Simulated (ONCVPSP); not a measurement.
# Be: generating and testing an ONCV potential

Task: generate the file, and judge it by its errors in other configurations, its logarithmic derivatives, its ghosts and its cutoff.

Method: ONCVPSP 4.0.1.1 (patched build), PBE, scalar-relativistic.

### Step 1. Starting point

Typed settings, in words:

```
element                 : beryllium (Be, Z = 4)
type                    : optimised norm-conserving Vanderbilt (ONCV)
frozen core             : [He]
valence charge          : 2
reference configuration : 2s2
partial waves           : 2s: rc 1.55 bohr, ncon 3, nbas 8, qcut 4.7 1/bohr, 3 projectors, debl 0.5 Ha; p scattering state at 0.14 Ha: rc 1.40 bohr, ncon 4, nbas 7, qcut 5.4 1/bohr, 2 projectors, debl 2.1 Ha; d scattering state at 0.41 Ha: rc 1.20 bohr, ncon 4, nbas 8, qcut 8 1/bohr, 2 projectors, debl 3.6 Ha
local potential         : polynomial inside 1.00 bohr (lpopt 1, dvloc0 0 Ha)
core correction         : Teter function, fcfact 3.25, rcfact 1.75
```

The outer shells as boxes (Hund's rule for the drawing; the calculation is spin-unpolarised):

```
[He] core
2s [↑↓]
```

An earlier all-electron run gives the scale for the radii.

All-electron outer shells of the reference configuration (PBE, scalar-relativistic, ld1.x):

| shell | level (eV) | outermost node (bohr) | outermost maximum (bohr) |
| --- | --- | --- | --- |
| 1s | -106.21 | – | 0.27 |
| 2s | -5.61 | 0.59 | 2.04 |
| 2p | -2.02 | – | 2.28 |

### Step 2. The generation run

Be.dat

```
# ATOM AND REFERENCE CONFIGURATION
# atsym  z   nc   nv     iexc    psfile
  Be 4.00    1    1        4      upf
#
#   n    l    f
    1    0    2.00
    2    0    2.00
#
# PSEUDOPOTENTIAL AND OPTIMIZATION
# lmax
    2
#
#   l,   rc,      ep,       ncon, nbas, qcut
    0    1.55    0.00    3    8    4.70
    1    1.40    0.14    4    7    5.40
    2    1.20    0.41    4    8    8.00
#
# LOCAL POTENTIAL
# lloc, lpopt,  rc(5),   dvloc0
    4    1    1.00    0.00
#
# VANDERBILT-KLEINMAN-BYLANDER PROJECTORs
# l, nproj, debl
    0    3    0.50
    1    2    2.10
    2    2    3.60
#
# MODEL CORE CHARGE
# icmod, fcfact, rcfact
    3    3.25    1.75
#
# LOG DERIVATIVE ANALYSIS
# epsh1, epsh2, depsh
   -2.00    5.00    0.02
#
# OUTPUT GRID
# rlmax, drl
    6.00    0.01
#
# TEST CONFIGURATIONS
# ncnf
    4
# nvcnf
#   n    l    f
    1
    2    0    1.00
#
    1
    2    0    1.50
#
    2
    2    0    1.00
    2    1    1.00
#
    2
    2    0    0.00
    2    1    2.00
#
```

Started as:

```bash
oncvpsp.x < Be.dat > Be.out
```

The output, Be.out (without the consistency checks and plot data):

```text
ONCVPSP  (Optimized Norm-Conservinng Vanderbilt PSeudopotential)
scalar-relativistic version 4.0.1.1, modified

#   n    l    f        energy (Ha)
    1    0    2.00    -3.9032592E+00
    2    0    2.00    -2.0615309E-01

Reference configufation results
  iterations    23
  all-electron total energy (Ha)   -1.46328711D+01

Begin loop to  construct optimized pseudo wave functions
and semi-local pseudopoentials for all angular momenta

   Wellstate for l =  0  n =  3
     eigenvalue =   0.2938
     asymptotic potential =   0.7938
     half-point radius =  6.3054

   Wellstate for l =  0  n =  4
     eigenvalue =   0.7938
     asymptotic potential =   1.2938
     half-point radius =  6.5386

Calculating optimized projector #   1

 for l=   0

    Fraction of norm inside rc  0.162968
    Optimizing pswf for qcut=   4.70 a_B^-1,  ecut=  11.03 Ha
    Residual kinetic energy error=  9.81D-06 Ha

    Energy error per electron        Cutoff
         Ha          eV             Ha
         0.01000     0.27211        3.23
         0.00100     0.02721        6.40
         0.00010     0.00272        8.87
         0.00001     0.00027       11.38

Calculating optimized projector #   2

 for l=   0

    Fraction of norm inside rc  0.103111
    Optimizing pswf for qcut=   4.70 a_B^-1,  ecut=  11.03 Ha
    Residual kinetic energy error=  5.25D-05 Ha

    Energy error per electron        Cutoff
         Ha          eV             Ha
         0.01000     0.27211        3.28
         0.00100     0.02721        6.36
         0.00010     0.00272        9.34
         0.00001     0.00027       86.86

Calculating optimized projector #   3

 for l=   0

    Fraction of norm inside rc  0.090489
    Optimizing pswf for qcut=   4.70 a_B^-1,  ecut=  11.03 Ha
    Residual kinetic energy error=  1.13D-04 Ha

    Energy error per electron        Cutoff
         Ha          eV             Ha
         0.01000     0.27211        4.03
         0.00100     0.02721        7.08
         0.00010     0.00272       22.06
         0.00001     0.00027      137.20

   Wellstate for l =  1  n =  3
     eigenvalue =   0.1400
     asymptotic potential =   0.6400
     half-point radius = 11.8339

   Wellstate for l =  1  n =  4
     eigenvalue =   2.2400
     asymptotic potential =   2.7400
     half-point radius =  3.5593

Calculating optimized projector #   1

 for l=   1

    Fraction of norm inside rc  0.062765
    Optimizing pswf for qcut=   5.41 a_B^-1,  ecut=  14.62 Ha
    Residual kinetic energy error=  2.91D-04 Ha

    Energy error per electron        Cutoff
         Ha          eV             Ha
         0.01000     0.27211        4.84
         0.00100     0.02721       11.11
         0.00010     0.00272       27.28
         0.00001     0.00027       67.62

Calculating optimized projector #   2

 for l=   1

    Fraction of norm inside rc  0.131011
    Optimizing pswf for qcut=   5.41 a_B^-1,  ecut=  14.62 Ha
    Residual kinetic energy error=  5.05D-03 Ha

    Energy error per electron        Cutoff
         Ha          eV             Ha
         0.01000     0.27211       12.76
         0.00100     0.02721       18.93
         0.00010     0.00272       40.11
         0.00001     0.00027       73.15

   Wellstate for l =  2  n =  3
     eigenvalue =   0.4100
     asymptotic potential =   0.9100
     half-point radius =  5.0133

   Wellstate for l =  2  n =  4
     eigenvalue =   4.0100
     asymptotic potential =   4.5100
     half-point radius =  2.3094

Calculating optimized projector #   1

 for l=   2

    Fraction of norm inside rc  0.006071
    Optimizing pswf for qcut=   8.02 a_B^-1,  ecut=  32.13 Ha
    Residual kinetic energy error=  3.99D-07 Ha

    Energy error per electron        Cutoff
         Ha          eV             Ha
         0.01000     0.27211        1.94
         0.00100     0.02721        4.19
         0.00010     0.00272       10.57
         0.00001     0.00027       20.89

Calculating optimized projector #   2

 for l=   2

    Fraction of norm inside rc  0.158976
    Optimizing pswf for qcut=   8.02 a_B^-1,  ecut=  32.13 Ha
    Residual kinetic energy error=  6.68D-05 Ha

    Energy error per electron        Cutoff
         Ha          eV             Ha
         0.01000     0.27211       11.37
         0.00100     0.02721       23.96
         0.00010     0.00272       31.05
         0.00001     0.00027       38.47

Construct Vanderbilt / Kleinmman-Bylander projectors

B matrix Hermiticity error, ll=   0
   1   2    6.5012E-06
   1   3   -1.4002E-05
   2   3    6.3324E-06

  Orthonormal projector coefficients -4.1576E+01  3.7914E+00  1.1311E+00

B matrix Hermiticity error, ll=   1
   1   2    2.4540E-05

  Orthonormal projector coefficients -2.9424E+00 -1.0478E+00

B matrix Hermiticity error, ll=   2
   1   2    1.8665E-05

  Orthonormal projector coefficients -1.8877E+00 -4.3115E-01

Model core correction analysis
  based on d2Exc/dn_idn_j

d2excae - all-electron derivatives

   -4.636364D-02

d2excps - pseudofunction derivatives with no core correction

   -4.799583D-02

rms 2nd derivative error    1.632190E-03

rmatch, rhocmatch    1.0210    0.2703

Teter function model core charge with specified parameters

d2excps - pseudofunction derivatives with core correction

   -4.549403D-02

rms 2nd derivative error    8.696136E-04

Pseudoatom total energy   -1.010366

Diagnostic tests using Vanderbilt-Kleinman-Bylander pseudopotentials
  1 or more projectors used as specified by nproj input data

   l    rcore       rmatch      e in        delta e   norm test  slope test

   0   1.5519534   1.5990740  -0.2061531  -0.0000013   0.9999857   0.9999969
   0   1.5519534   1.5990740   0.2938469   0.0001321   0.9999008   0.9999008
   0   1.5519534   1.5990740   0.7938469   0.0002914   0.9999192   0.9999192

   1   1.4018870   1.4444513   0.1400000   0.0000024   1.0000366   1.0000366
   1   1.4018870   1.4444513   2.2400000  -0.0000009   1.0001123   1.0001123

   2   1.2071562   1.2438081   0.4100000  -0.0000145   1.0000475   1.0000475
   2   1.2071562   1.2438081   4.0100000   0.0000023   1.0001562   1.0001562

 Testing for bound ghosts
   n   l    E NL Schr. Eq   E Basis Diag.   E Cutoff

       0                       -3.068375    143.71  WARNING - GHOST(-)
   1   0       -0.206154       -0.164507    143.71

   2   1       -0.074170        0.025181    112.17

 Testing for highly-localized positive-energy ghosts
       l    <radius>/rc     E Basis Diag.   E Cutoff

       0        0.301223       84.157354    143.71  WARNING - GHOST(+)

Test configuration 0

   n   l     f        eae           eps        diff
   1   0  2.0000   -3.90325919
   2   0  2.0000   -0.20615309   -0.20615441   -1.32D-06

    Total energies and differences
      AE_ref= -1.46328711D+01  AE_tst= -1.46328711D+01  dif=  0.00D+00
      PS_ref= -1.01036559D+00  PS_tst= -1.01036559D+00  dif= -4.44D-16
      PSP excitation error=  4.44D-16

Test configuration 1

   n   l     f        eae           eps        diff
   1   0  2.0000   -4.32864212
   2   0  1.0000   -0.50348368   -0.50294436    5.39D-04

    Total energies and differences
      AE_ref= -1.46328711D+01  AE_tst= -1.42818952D+01  dif=  3.51D-01
      PS_ref= -1.01036559D+00  PS_tst= -6.59590128D-01  dif=  3.51D-01
      PSP excitation error=  2.00D-04

Test configuration 2

   n   l     f        eae           eps        diff
   1   0  2.0000   -4.10095771
   2   0  1.5000   -0.34904321   -0.34887130    1.72D-04

    Total energies and differences
      AE_ref= -1.46328711D+01  AE_tst= -1.44946650D+01  dif=  1.38D-01
      PS_ref= -1.01036559D+00  PS_tst= -8.72195736D-01  dif=  1.38D-01
      PSP excitation error=  3.63D-05

Test configuration 3

   n   l     f        eae           eps        diff
   1   0  2.0000   -3.95544474
   2   0  1.0000   -0.22655532   -0.22636425    1.91D-04
   2   1  1.0000   -0.09315356   -0.09319585   -4.23D-05

    Total energies and differences
      AE_ref= -1.46328711D+01  AE_tst= -1.45001177D+01  dif=  1.33D-01
      PS_ref= -1.01036559D+00  PS_tst= -8.77719414D-01  dif=  1.33D-01
      PSP excitation error=  1.07D-04

Test configuration 4

   n   l     f        eae           eps        diff
   1   0  2.0000   -4.00010063
   2   1  2.0000   -0.10800269   -0.10795541    4.73D-05

    Total energies and differences
      AE_ref= -1.46328711D+01  AE_tst= -1.43663902D+01  dif=  2.66D-01
      PS_ref= -1.01036559D+00  PS_tst= -7.44373009D-01  dif=  2.66D-01
      PSP excitation error=  4.88D-04
```

Run time: 5.2 s. Hardware: 1 thread of Neoverse-N1, shared host.

All-electron and pseudo partial waves u(r) = r·R(r), from the program's wave files:

| r (bohr) | 2s AE | 2s PS |
| --- | --- | --- |
| 0.078 | -0.1677 | 0.0148 |
| 0.155 | -0.2396 | 0.0304 |
| 0.232 | -0.2517 | 0.0476 |
| 0.310 | -0.2260 | 0.0672 |
| 0.388 | -0.1769 | 0.0896 |
| 0.465 | -0.1154 | 0.1146 |
| 0.542 | -0.0474 | 0.1429 |
| 0.620 | 0.0237 | 0.1747 |
| 0.698 | 0.0941 | 0.2092 |
| 0.775 | 0.1609 | 0.2456 |
| 0.852 | 0.2238 | 0.2835 |
| 0.930 | 0.2828 | 0.3228 |
| 1.008 | 0.3367 | 0.3623 |
| 1.085 | 0.3850 | 0.4006 |
| 1.162 | 0.4287 | 0.4374 |
| 1.240 | 0.4683 | 0.4725 |
| 1.318 | 0.5033 | 0.5049 |
| 1.395 | 0.5333 | 0.5337 |
| 1.472 | 0.5590 | 0.5590 |
| 1.550 | 0.5808 | 0.5808 |
| 1.628 | 0.5986 | 0.5986 |
| 1.705 | 0.6125 | 0.6125 |
| 1.782 | 0.6231 | 0.6231 |
| 1.860 | 0.6307 | 0.6307 |
| 1.938 | 0.6353 | 0.6353 |
| 2.015 | 0.6373 | 0.6374 |

Densities times 4π (e/bohr³); a dash where the program caps the true core:

| r (bohr) | pseudo valence | true core | model core |
| --- | --- | --- | --- |
| 0.078 | 0.07227 | – | 0.873 |
| 0.232 | 0.08402 | – | 0.8327 |
| 0.388 | 0.1065 | – | 0.7562 |
| 0.542 | 0.139 | – | 0.6549 |
| 0.698 | 0.1797 | – | 0.5382 |
| 0.852 | 0.2214 | 0.8469 | 0.4209 |
| 1.008 | 0.2583 | 0.295 | 0.3104 |
| 1.162 | 0.2834 | 0.1057 | 0.2167 |
| 1.318 | 0.2935 | 0.03814 | 0.1413 |
| 1.472 | 0.2884 | 0.01412 | 0.08638 |
| 1.628 | 0.2704 | 0.005207 | 0.04842 |
| 1.782 | 0.2445 | 0.001964 | 0.02494 |
| 1.938 | 0.215 | 0.0007365 | 0.01137 |

### Step 3. Transferability, from the output's test configurations

Excitation and ionisation energies from 2s2, with the error of the potential.

| valence configuration | charge | ΔE all-electron (eV) | error AE − PS (meV) |
| --- | --- | --- | --- |
| 2s1 | +1 | 9.551 | +5.4 |
| 2s1.5 | +0.5 | 3.761 | +1.0 |
| 2s1 2p1 | 0 | 3.612 | +2.9 |
| 2s0 2p2 | 0 | 7.251 | +13 |

### Step 4. Logarithmic derivatives

Taken from the files of the generation run. The phase is arctan(r·R′/R) of the radial function R, unwrapped, with energies in Ha. A pole is an energy at which the radial function vanishes at the test radius. The pseudo phase is shifted by a multiple of π to meet the all-electron one at the reference energy. Levels narrower than the energy grid can be missing from the poles. The last column is the largest difference on the grid between −0.5 and +0.5 Ha.

| channel | radius (bohr) | reference (Ha) | poles AE | poles PS | window around the reference with phases within 0.05 rad (Ha) | largest difference near zero (rad) |
| --- | --- | --- | --- | --- | --- | --- |
| s | 1.57 | -0.21 | 2.76 | 2.77 | the whole range | 0.000 |
| p | 1.42 | 0.14 | 2.43 | 2.43 | the whole range | 0.000 |
| d | 1.22 | 0.41 | none | none | the whole range | 0.000 |

Phases (rad) along the scan:

| E (Ha) | s AE | s PS | d AE | d PS |
| --- | --- | --- | --- | --- |
| -1.98 | 1.035 | 1.036 | 1.155 | 1.155 |
| -1.62 | 0.932 | 0.932 | 1.129 | 1.129 |
| -1.26 | 0.775 | 0.776 | 1.098 | 1.098 |
| -0.90 | 0.524 | 0.524 | 1.062 | 1.062 |
| -0.54 | 0.124 | 0.124 | 1.018 | 1.018 |
| -0.18 | -0.379 | -0.379 | 0.965 | 0.965 |
| 0.18 | -0.794 | -0.794 | 0.899 | 0.899 |
| 0.54 | -1.058 | -1.058 | 0.816 | 0.816 |
| 0.90 | -1.223 | -1.223 | 0.708 | 0.708 |
| 1.26 | -1.333 | -1.333 | 0.568 | 0.568 |
| 1.62 | -1.411 | -1.411 | 0.387 | 0.387 |
| 1.98 | -1.471 | -1.471 | 0.159 | 0.159 |
| 2.34 | -1.521 | -1.521 | -0.103 | -0.103 |
| 2.70 | -1.564 | -1.563 | -0.371 | -0.371 |
| 3.06 | -1.603 | -1.603 | -0.610 | -0.610 |
| 3.42 | -1.643 | -1.642 | -0.805 | -0.805 |
| 3.78 | -1.684 | -1.682 | -0.955 | -0.955 |
| 4.14 | -1.730 | -1.727 | -1.072 | -1.072 |
| 4.50 | -1.788 | -1.780 | -1.162 | -1.162 |
| 4.86 | -1.864 | -1.849 | -1.234 | -1.234 |

### Step 5. Plane-wave cutoff and ghosts

Read off the output, the cutoffs (Ha) at which the residual kinetic energy of the hardest occupied pseudo-wave falls to 1 and 0.1 mHa per electron: 6.4 Ha and 8.9 Ha.

The program's own ghost test: GHOST(-) flagged for s at -83.5 eV; GHOST(+) flagged for s at 2290.0 eV.

Cutoff (Ha) at which the first wave of each channel reaches a given error (Ha per electron):

| error | s | p | d |
| --- | --- | --- | --- |
| 1.0e-02 | 3.2 | 4.8 | 1.9 |
| 3.2e-03 | 5.0 | 8.0 | 2.8 |
| 1.0e-03 | 6.4 | 11.1 | 4.2 |
| 3.2e-04 | 7.7 | 14.4 | 6.6 |
| 1.0e-04 | 8.9 | 27.3 | 10.6 |
| 3.2e-05 | 9.9 | 57.4 | 15.8 |
| 1.0e-05 | 11.4 | 67.6 | 20.9 |

### Step 6. Results

```
                                                quantity                 value
  cutoffs for 1 and 0.1 mHa per electron, occupied waves     6.4 Ha and 8.9 Ha
                                            bound ghosts        s at -83.49 eV
                                          GHOST(+) flags          s at 2290 eV
                            largest test error (AE − PS)  +13 meV, for 2s0 2p2
largest phase difference near zero energy, channels read             0.000 rad
 rms error of d²Exc/dn², without and with the model core     1.63 and 0.87 mHa
```

What this shows: A bound ghost (s) makes it unfit for use: electrons can fall into a state that the atom doesn't have. The worst unpolarised test, 2s0 2p2, is off by 13 meV on 7.3 eV; by total energies transferability rates as good. Atomic tests can pass in spite of a ghost, since they solve only for the levels asked. The potential is soft on the atom at that tolerance: the looser tolerance needs 6.4 Ha. That counts occupied waves only; other projectors can need more. Near zero energy the phases of the channels with partial waves agree within 0.001 rad. The program also flags highly localised states, GHOST(+) (s). These are tests on the free atom; a crystal test is still owed.
